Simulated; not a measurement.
**LuSc3F: one candidate of a structure search**

Aim: relax a trial structure of LuSc3F and see where it ends.

Method: DFT PBE, scalar-relativistic, plane waves, PAW.

## Step 1: The system as given

It takes space group Fm-3m (No. 225, cubic). The conventional cell has a = 8.875 Å, b = 8.875 Å, c = 8.875 Å, α = 90.00°, β = 90.00°, γ = 90.00°. Lu (site symmetry m-3m) is surrounded by 6 Sc at 2.15 Å. Around Lu (site symmetry m-3m) lie 6 Sc at 2.29 Å. Sc (site symmetry 4mm) is surrounded by 2 Lu at 2.15 to 2.29 Å. F (site symmetry -43m) has 12 Sc at 3.14 Å as nearest neighbours.

Structure file:

```
Lu Sc F
1.0
     0.00000    4.43757    4.43757
     4.43757    0.00000    4.43757
     4.43757    4.43757    0.00000
Lu Sc F
2 6 2
Direct
  0.50000 0.50000 0.50000
  0.00000 0.00000 0.00000
  0.25764 0.74236 0.74236
  0.74236 0.25764 0.25764
  0.74236 0.25764 0.74236
  0.25764 0.74236 0.25764
  0.74236 0.74236 0.25764
  0.25764 0.25764 0.74236
  0.25000 0.25000 0.25000
  0.75000 0.75000 0.75000
```

A structure generator made this guess: random cell by space group and Wyckoff sites (Fm-3m, No. 225). Its size is a rough estimate.

## Step 2: The guess as it stands, on a coarse mesh

input.yaml

```yaml
crystal:
  lattice:
    - [0.0, 4.43757122, 4.43757122]
    - [4.43757122, 0.0, 4.43757122]
    - [4.43757122, 4.43757122, 0.0]
  atoms:
    - { symbol: Lu, position: [0.5, 0.5, 0.5] }
    - { symbol: Lu, position: [0.0, 0.0, 0.0] }
    - { symbol: Sc, position: [0.25763527, 0.74236473, 0.74236473] }
    - { symbol: Sc, position: [0.74236473, 0.25763527, 0.25763527] }
    - { symbol: Sc, position: [0.74236473, 0.25763527, 0.74236473] }
    - { symbol: Sc, position: [0.25763527, 0.74236473, 0.25763527] }
    - { symbol: Sc, position: [0.74236473, 0.74236473, 0.25763527] }
    - { symbol: Sc, position: [0.25763527, 0.25763527, 0.74236473] }
    - { symbol: F, position: [0.25, 0.25, 0.25] }
    - { symbol: F, position: [0.75, 0.75, 0.75] }
basis:
  ecutwfc: 420
kpoints:
  mp_grid: { grid: [4, 4, 4] }
hamiltonian:
  xc: pbe
scf:
  occupations: { method: gaussian, width: 0.1 }
  lower_state_search: "off"
output:
  forces: true
  stress: true
  eigenvalues: true
```

Started as:

```console
$ dft run input.yaml --threads 1 --pin off --max-ram 2560MiB --backend cpu --events-out ev --progress --plain --runs-dir out
```

Log, cut to the lines that bear on the results:

```text
Warning: RAYON_NUM_THREADS=1 ignored (pool sized by the plan → 1); use --threads N
[...]
Pseudopotentials: kind: paw
Pseudopotential: Lu, paw, valence charge 25, recommended cutoff 420 eV (normal), Lu.paw
Pseudopotential: Sc, paw, valence charge 11, recommended cutoff 420 eV (normal), Sc.paw
Pseudopotential: F, paw, valence charge 7, recommended cutoff 420 eV (normal), F.paw
Functional definition: PBE
[...]
Crystal: 10 atoms, lattice volume = 174.770 Å³
Basis set: ecut = 420 eV, 3479 PW (Γ), exchange–correlation on 90×90×90 points (8 copies of the dense FFT grid, shifted against one another)
Bands: 78, of which v1, the nominal top of the filled ones, is band 65 counted from 1 (64 counted from 0)
Symmetry: 48 space group operations
Space group: Fm-3m (ITA 225), of the structure as read, at distance tolerance 5.6e-5 Å
k-points: 8 of 64
[...]
SCF iter   1: F=—  HF=-43874.041587 eV  |F-HF|=—  |Δ(HF+E_count)|=         —  Δρ=4.19e-2  dr2=4.63e0  ethr=1.77e-3  ⟨swp⟩=8.0  Hψ=3120  notcnv=0
[...]
SCF iter  12: F=-43873.167856 eV  HF=-43873.167856 eV  |F-HF|=4.90e-8  |Δ(HF+E_count)|=   1.40e-7  Δρ=3.41e-6  dr2=2.25e-8  ethr=7.69e-11  ⟨swp⟩=14.6  Hψ=3692  notcnv=0
[...]
SCF converged after 12 iterations
Free energy (F): -43873.167856 eV
[...]
E sigma→0 (E₀):  -43873.153261 eV
Entropy (-TS):   -0.029191 eV (-2.919 meV/atom)
Fermi energy:    13.155865 eV
[...]
--- Forces (eV/Å), atoms counted from 1 ---
  atom   1  Lu     0.00000000    -0.00000000    -0.00000000
  atom   2  Lu     0.00000000    -0.00000000     0.00000000
  atom   3  Sc     2.79685869    -0.00000000     0.00000000
  atom   4  Sc    -2.79685869     0.00000000     0.00000000
  atom   5  Sc     0.00000000     2.79685869     0.00000000
  atom   6  Sc    -0.00000000    -2.79685869    -0.00000000
  atom   7  Sc    -0.00000000     0.00000000     2.79685869
  atom   8  Sc     0.00000000    -0.00000000    -2.79685869
[...]
--- Stress (GPa, compression-positive) ---
       36.372170       0.000000       0.000000
        0.000000      36.372170       0.000000
        0.000000       0.000000      36.372170
  P = ⅓ Tr σ = 36.3722 GPa (363.722 kbar)
--- Band table (eV; the first three rows and the last of 8) ---
[...]
```

Wall time 22 s (1 thread of Intel Xeon at 2.50GHz (Skylake/Cascade Lake), shared host); peak memory 0.52 GiB.

From the probe: pressure 36.4 GPa, largest force 2.80 eV/Å, gap on this mesh none (metal). A cheap, loose relaxation comes first.

## Step 3: A loose first relaxation

Changes to input.yaml since step 2:

```diff
@@ -29 +29,6 @@
   eigenvalues: true
+relax:
+  adjacent_minimum: "off"
+  f_tol: 0.04
+  max_steps: 70
+  cell: { stress_tol: 0.4 }
```

Started as:

```console
$ dft run input.yaml --threads 1 --pin off --max-ram 2560MiB --backend cpu --events-out ev --progress --plain --runs-dir out
```

Log:

```text
Warning: RAYON_NUM_THREADS=1 ignored (pool sized by the plan → 1); use --threads N
Engine: dft, x86_64-unknown-linux-gnu
Pseudopotentials: kind: paw
Pseudopotential: Lu, paw, valence charge 25, recommended cutoff 420 eV (normal), Lu.paw
Pseudopotential: Sc, paw, valence charge 11, recommended cutoff 420 eV (normal), Sc.paw
Pseudopotential: F, paw, valence charge 7, recommended cutoff 420 eV (normal), F.paw
Functional definition: PBE
  parameter kappa = 0.804
  parameter beta = 0.06672455060314922
  exchange = pbe_x(kappa = kappa, mu = beta*pi^2/3)
  correlation = pbe_c(beta = beta)
Crystal: 10 atoms, lattice volume = 174.770 Å³
Basis set: ecut = 420 eV, 3479 PW (Γ), exchange–correlation on 90×90×90 points (8 copies of the dense FFT grid, shifted against one another)
Bands: 78, of which v1, the nominal top of the filled ones, is band 65 counted from 1 (64 counted from 0)
Symmetry: 48 space group operations
Space group: Fm-3m (ITA 225), of the structure as read, at distance tolerance 5.6e-5 Å
k-points: 8 of 64
Non-local potential: Lu, projectors of the file, l = 0: 3, l = 1: 2, l = 2: 2, l = 3: 3
Non-local potential: Sc, projectors of the file, l = 0: 3, l = 1: 2, l = 2: 3, l = 3: 1
Non-local potential: F, projectors of the file, l = 0: 2, l = 1: 2, l = 2: 1
PAW form: soft (Blöchl's): semilocal exchange-correlation on the pseudo side does not see the compensation charge
PAW one-centre angular grid: Lu, 590 points (default); XC on 64 Gauss nodes
PAW one-centre angular grid: Sc, 590 points (default); XC on 64 Gauss nodes
PAW one-centre angular grid: F, 110 points (default); XC on 64 Gauss nodes
Initial density: superposition of atomic densities (neutral atoms: chi_scale 0, normalization atom), corrected by the library's trained network
Initial wavefunctions: pseudopotential atomic-orbital guess
Functional: x = pbe(κ = 0.804, μ = 0.2195149727645171), c = pbe(β = 0.06672455060314922)
SCF iter   1: F=—  HF=-43874.041585 eV  |F-HF|=—  |Δ(HF+E_count)|=         —  Δρ=4.19e-2  dr2=4.63e0  ethr=1.77e-3  ⟨swp⟩=8.0  Hψ=3120  notcnv=0
preconditioner: auto → Kerker (q_TF=auto, 2.597 Å⁻¹)  [metal: Δε(μ)=0.021 eV  Ē_g=14.523 eV  σ=0.100 eV  W_gap=0.12  n_scr=58 (ndim 8)  ℏωp=29.2 eV  f_vac=0.000  D(μ)=8.59/eV (n_scr^D=64)]
SCF iter   2: F=—  HF=-43873.453456 eV  |F-HF|=—  |Δ(HF+E_count)|=   5.88e-1  Δρ=1.77e-2  dr2=1.16e0  ethr=1.77e-3  ⟨swp⟩=3.2  Hψ=1091  notcnv=0  defer=31
SCF iter   3: F=—  HF=-43873.270598 eV  |F-HF|=—  |Δ(HF+E_count)|=   1.83e-1  Δρ=1.19e-2  dr2=3.98e-1  ethr=8.91e-4  ⟨swp⟩=3.4  Hψ=1230  notcnv=0  defer=31
SCF iter   4: F=—  HF=-43873.177062 eV  |F-HF|=—  |Δ(HF+E_count)|=   9.35e-2  Δρ=3.68e-3  dr2=4.74e-2  ethr=3.06e-4  ⟨swp⟩=3.0  Hψ=1235  notcnv=0  defer=31
SCF iter   5: F=—  HF=-43873.175021 eV  |F-HF|=—  |Δ(HF+E_count)|=   2.04e-3  Δρ=2.78e-3  dr2=1.78e-2  ethr=3.65e-5  ⟨swp⟩=3.0  Hψ=1547  notcnv=0  defer=31
SCF iter   6: F=—  HF=-43873.167822 eV  |F-HF|=—  |Δ(HF+E_count)|=   7.20e-3  Δρ=1.25e-3  dr2=3.35e-3  ethr=1.37e-5  ⟨swp⟩=3.0  Hψ=1332  notcnv=0  defer=31
SCF iter   7: F=—  HF=-43873.167491 eV  |F-HF|=—  |Δ(HF+E_count)|=   3.31e-4  Δρ=3.67e-4  dr2=2.91e-4  ethr=2.58e-6  ⟨swp⟩=2.8  Hψ=1240  notcnv=0  defer=31
SCF iter   8: F=—  HF=-43873.167669 eV  |F-HF|=—  |Δ(HF+E_count)|=   1.78e-4  Δρ=1.53e-4  dr2=4.28e-5  ethr=2.24e-7  ⟨swp⟩=3.0  Hψ=1181  notcnv=0  defer=31
SCF iter   9: F=—  HF=-43873.167854 eV  |F-HF|=—  |Δ(HF+E_count)|=   1.85e-4  Δρ=4.74e-5  dr2=4.00e-6  ethr=3.29e-8  ⟨swp⟩=2.0  Hψ=1113  notcnv=0  defer=31
SCF iter  10: F=—  HF=-43873.167856 eV  |F-HF|=—  |Δ(HF+E_count)|=   2.24e-6  Δρ=2.15e-5  dr2=6.64e-7  ethr=3.08e-9  ⟨swp⟩=2.5  Hψ=1116  notcnv=0  defer=31
SCF iter  11: F=—  HF=-43873.167856 eV  |F-HF|=—  |Δ(HF+E_count)|=   4.07e-8  Δρ=7.78e-6  dr2=1.05e-7  ethr=5.11e-10  ⟨swp⟩=3.0  Hψ=1537  notcnv=0  defer=31
SCF iter  12: F=-43873.167856 eV  HF=-43873.167856 eV  |F-HF|=4.63e-8  |Δ(HF+E_count)|=   1.41e-7  Δρ=3.43e-6  dr2=2.28e-8  ethr=7.69e-11  ⟨swp⟩=14.6  Hψ=3691  notcnv=0
SCF 1 converged in 12 iterations: F = -43873.167856 eV  dr2 = 2.28e-8
relax step   1: F+E_penalty+E_count = -43873.16785613 eV  Δ(F+E_penalty+E_count) = +0.000e0 eV  max|allowed force component| = 2.797e0 eV/Å  Δτ_max = 0.0000 Å  P = +36.372 GPa  Ω = 174.770 Å³  (12 SCF iters, dr2 threshold 1.00e-7 eV, accepted)
[... from here on, the SCF cycles and remarks between the steps are left out ...]
relax step   2: F+E_penalty+E_count = -43878.18124482 eV  Δ(F+E_penalty+E_count) = -5.013e0 eV  max|allowed force component| = 5.936e-1 eV/Å  Δτ_max = 0.0472 Å  P = +19.847 GPa  Ω = 201.684 Å³  energy of the carried Pulay correction = -3.055e-2 eV  (11 SCF iters, dr2 threshold 1.00e-6 eV, accepted)
relax step   3: F+E_penalty+E_count = -43880.70767886 eV  Δ(F+E_penalty+E_count) = -2.526e0 eV  max|allowed force component| = 3.677e-1 eV/Å  Δτ_max = 0.0026 Å  P = +8.866 GPa  Ω = 230.894 Å³  energy of the carried Pulay correction = -5.915e-2 eV  (11 SCF iters, dr2 threshold 1.00e-6 eV, accepted)
relax step   4: F+E_penalty+E_count = -43881.60145714 eV  Δ(F+E_penalty+E_count) = -8.938e-1 eV  max|allowed force component| = 1.346e-1 eV/Å  Δτ_max = 0.0086 Å  P = +1.131 GPa  Ω = 261.257 Å³  energy of the carried Pulay correction = -8.491e-2 eV  (10 SCF iters, dr2 threshold 1.00e-6 eV, accepted)
relax step   5: F+E_penalty+E_count = -43881.61928349 eV  Δ(F+E_penalty+E_count) = -1.783e-2 eV  max|allowed force component| = 5.894e-2 eV/Å  Δτ_max = 0.0050 Å  P = +0.038 GPa  Ω = 266.382 Å³  energy of the carried Pulay correction = -8.892e-2 eV  (8 SCF iters, dr2 threshold 1.00e-6 eV, accepted)
relax step   6: F+E_penalty+E_count = -43881.61980396 eV  Δ(F+E_penalty+E_count) = -5.205e-4 eV  max|allowed force component| = 2.533e-2 eV/Å  Δτ_max = 0.0025 Å  P = -0.024 GPa  Ω = 266.672 Å³  energy of the carried Pulay correction = -8.914e-2 eV  (9 SCF iters, dr2 threshold 2.17e-7 eV, accepted)
relax step   7: F+E_penalty+E_count = -43882.47171725 eV  Δ(F+E_penalty+E_count) = -8.519e-1 eV  max|allowed force component| = 2.530e-2 eV/Å  Δτ_max = 0.0000 Å  P = +3.773 GPa  Ω = 266.672 Å³  stress off target by 3.77e0 GPa  SCF on the basis re-selected at this cell (its energy is not comparable with the rows above)  (11 SCF iters)
relax step   8: F+E_penalty+E_count = -43882.77568243 eV  Δ(F+E_penalty+E_count) = -3.040e-1 eV  max|allowed force component| = 1.432e-5 eV/Å  Δτ_max = 0.0019 Å  P = +1.869 GPa  Ω = 285.189 Å³  energy of the carried Pulay correction = -1.719e-2 eV  (9 SCF iters, dr2 threshold 1.00e-6 eV, accepted)
relax step   9: F+E_penalty+E_count = -43882.87490058 eV  Δ(F+E_penalty+E_count) = -9.922e-2 eV  max|allowed force component| = 9.452e-5 eV/Å  Δτ_max = 0.0000 Å  P = +0.163 GPa  Ω = 306.026 Å³  energy of the carried Pulay correction = -4.763e-2 eV  (9 SCF iters, dr2 threshold 1.00e-6 eV, accepted)
relax step  10: F+E_penalty+E_count = -43882.93069625 eV  Δ(F+E_penalty+E_count) = -5.580e-2 eV  max|allowed force component| = 1.141e-4 eV/Å  Δτ_max = 0.0000 Å  P = +0.297 GPa  Ω = 306.026 Å³  stress off target by 2.97e-1 GPa  SCF on the basis re-selected at this cell (its energy is not comparable with the rows above)  (8 SCF iters)
basis re-selected at this cell: Δ(F+E_penalty+E_count) = -5.580e-2 eV, ΔP = +0.134 GPa vs the last step (what re-selecting the basis moved, of the pressure what is left beyond the Pulay correction that the steps carried, after the strain that the cell walked since its last selection, with what the two solves' SCF thresholds leave and, on support functions, any second-order correction that the steps lacked; it is no measure of the basis error at this ecutwfc). The dense FFT grid was sized anew with the basis: this SCF ran on 54×54×54 points, the steps before it on 50×50×50, so part of this shift can come from that change (see relax.cell in the input reference). This SCF's stress stands 2.97e-1 GPa from its target on what of the cell is left free (relax.cell.stress_tol is 4.00e-1 GPa) and its largest allowed force component is 1.14e-4 eV/Å (relax.f_tol is 4.00e-2 eV/Å): within both
SCF converged after 8 iterations
Free energy (F): -43882.930696 eV
Harris-Foulkes:  -43882.930696 eV  (|F-HF|=5.62e-9)
Internal energy: -43882.876689 eV  (E = F + TS)
E sigma→0 (E₀):  -43882.903693 eV
Entropy (-TS):   -0.054007 eV (-5.401 meV/atom)
Fermi energy:    5.922305 eV
--- Per-component energies (eV) ---
  E_band       = -1619.356540
  E_kinetic    = 2827.382711
  E_local      = -26265.211019  (includes V_loc(G=0)·N_el)
  E_nonlocal   = 1807.846134
  E_hartree    = 10820.082351
  E_xc         = -1220.095161
  E_vxc        = -1493.477552  (∫ρ·V_xc dr)
  E_paw        = -20886.766003  (= ΣΔE_a)
  E_vpaw       = -136.070469  (= ΣTr[D̂ρ^β])
  E_aug_tail   = 0.004172  (compensation charges beyond the density's cutoff)
  E_ewald      = -10966.119874
  E_smearing   = -0.054007  (= −TS)
  E_closure    = 0.000000  (closes the sum)
  Σ components = -43882.930696   (vs F -43882.930696, Δ=0.00e0)
--- Forces (eV/Å), atoms counted from 1 ---
  atom   1  Lu     0.00000000     0.00000000    -0.00000000
  atom   2  Lu     0.00000000    -0.00000000    -0.00000000
  atom   3  Sc     0.00011407    -0.00000000    -0.00000000
  atom   4  Sc    -0.00011407     0.00000000     0.00000000
  atom   5  Sc    -0.00000000     0.00011407    -0.00000000
  atom   6  Sc     0.00000000    -0.00011407     0.00000000
  atom   7  Sc     0.00000000     0.00000000     0.00011407
  atom   8  Sc    -0.00000000    -0.00000000    -0.00011407
  atom   9  F      0.00000000     0.00000000    -0.00000000
  atom  10  F     -0.00000000    -0.00000000    -0.00000000
  max |Σ_I F_I| component: 1.08e-19 eV/Å
--- Stress (GPa, compression-positive) ---
        0.297389      -0.000000      -0.000000
       -0.000000       0.297389       0.000000
       -0.000000       0.000000       0.297389
  P = ⅓ Tr σ = 0.2974 GPa (2.974 kbar)
--- Band table (eV; the first three rows and the last of 8) ---
  k-point 0: bands = ["-49.0472", "-49.0441", "-43.8489", "-43.8489", "-43.8489", "-43.8465", "-43.8451", "-43.8451", "-22.6564", "-22.6564", "-22.6564", "-22.5673", "-22.5673", "-22.5673", "-22.5376", "-22.5376", "-22.5376", "-22.5176", "-22.5176", "-22.5176", "-22.5098", "-22.5098", "-22.5098", "-22.4448", "-22.3931", "-22.3931", "-19.9243", "-19.9243", "-19.9243", "-19.6333", "-19.6333", "-19.6333", "-14.6251", "-14.6238", "1.8833", "1.8833", "1.8833", "1.9221", "1.9221", "1.9221", "1.9241", "1.9241", "1.9241", "1.9431", "1.9431", "1.9431", "1.9705", "1.9762", "2.2378", "3.5661", "3.5661", "3.5661", "3.7008", "3.7008", "3.7008", "4.9074", "4.9074", "4.9074", "5.3905", "5.3905", "5.3905", "5.4024", "5.4024", "5.4786", "6.0928", "6.6231", "6.6251", "6.6251", "6.6670", "6.6670", "6.6670", "7.1706", "7.1706", "7.1706", "7.9418", "7.9418", "7.9418", "8.0006"]
[... 3 lines left out ...]
--- Relaxed structure (8 steps of the walk, 8 accepted, 2 SCFs on fresh bases) ---
  F+E_penalty+E_count = -43882.93069625 eV   max|allowed force component| = 1.141e-4 eV/Å   (the final SCF, on the basis selected at the relaxed cell)
  cell:  # Å, volume = 306.0264 Å³
    - [-1.9318625494563897e-33, 5.3486350323306, 5.3486350323306]
    - [5.3486350323306, -2.1054236347332245e-33, 5.3486350323306]
    - [5.3486350323306, 5.3486350323306, 2.5269860675641562e-33]
  atoms:
    - { symbol: Lu, position: [0.5, 0.5, 0.5] }
    - { symbol: Lu, position: [1.3185824653948302e-19, 3.6652316879720984e-19, -2.1015623833232527e-19] }
    - { symbol: Sc, position: [0.2500019692374832, 0.7499980307625168, 0.7499980307625167] }
    - { symbol: Sc, position: [0.7499980307625167, 0.25000196923748325, 0.2500019692374833] }
    - { symbol: Sc, position: [0.7499980307625168, 0.2500019692374832, 0.7499980307625167] }
    - { symbol: Sc, position: [0.25000196923748325, 0.7499980307625167, 0.2500019692374833] }
    - { symbol: Sc, position: [0.7499980307625168, 0.7499980307625168, 0.2500019692374832] }
    - { symbol: Sc, position: [0.25000196923748325, 0.25000196923748325, 0.7499980307625167] }
    - { symbol: F, position: [0.25, 0.25, 0.25] }
    - { symbol: F, position: [0.7500000000000001, 0.7500000000000001, 0.7500000000000001] }
```

It took 4.4 min on 1 thread of Intel Xeon at 2.50GHz (Skylake/Cascade Lake), shared host; peak memory 0.68 GiB.

The steps of the relaxation:

| step | energy from step 1 (eV/cell) | largest force component (eV/Å) | pressure (GPa) | volume (Å³) |
| --- | --- | --- | --- | --- |
| 1 | 0.0000 | 2.7969 | 36.37 | 174.77 |
| 2 | -5.0134 | 0.5936 | 19.85 | 201.68 |
| 3 | -7.5398 | 0.3677 | 8.87 | 230.89 |
| 4 | -8.4336 | 0.1346 | 1.13 | 261.26 |
| 5 | -8.4514 | 0.0589 | 0.04 | 266.38 |
| 6 | -8.4519 | 0.0253 | -0.02 | 266.67 |
| 7 | -9.3039 | 0.0253 | 3.77 | 266.67 |
| 8 | -9.6078 | 0.0000 | 1.87 | 285.19 |
| 9 | -9.7070 | 0.0001 | 0.16 | 306.03 |
| 10 | -9.7628 | 0.0001 | 0.30 | 306.03 |

Step 1 is the start. Steps 7, 10 each repeat the geometry before them on a plane-wave basis chosen anew, so the energy can jump there without any move.

Lengths and angles in the start's conventional setting:

|  | before | after | change |
| --- | --- | --- | --- |
| a (Å) | 8.875 | 10.697 | +20.5 % |
| b (Å) | 8.875 | 10.697 | +20.5 % |
| c (Å) | 8.875 | 10.697 | +20.5 % |
| volume (Å³/atom) | 17.48 | 30.60 | +75.1 % |
| shortest distance (Å) | 2.151 | 2.674 | +24.3 % |
| space group (0.01 Å) | Fm-3m | Pm-3m | changed |

[end of part 1 of 2]
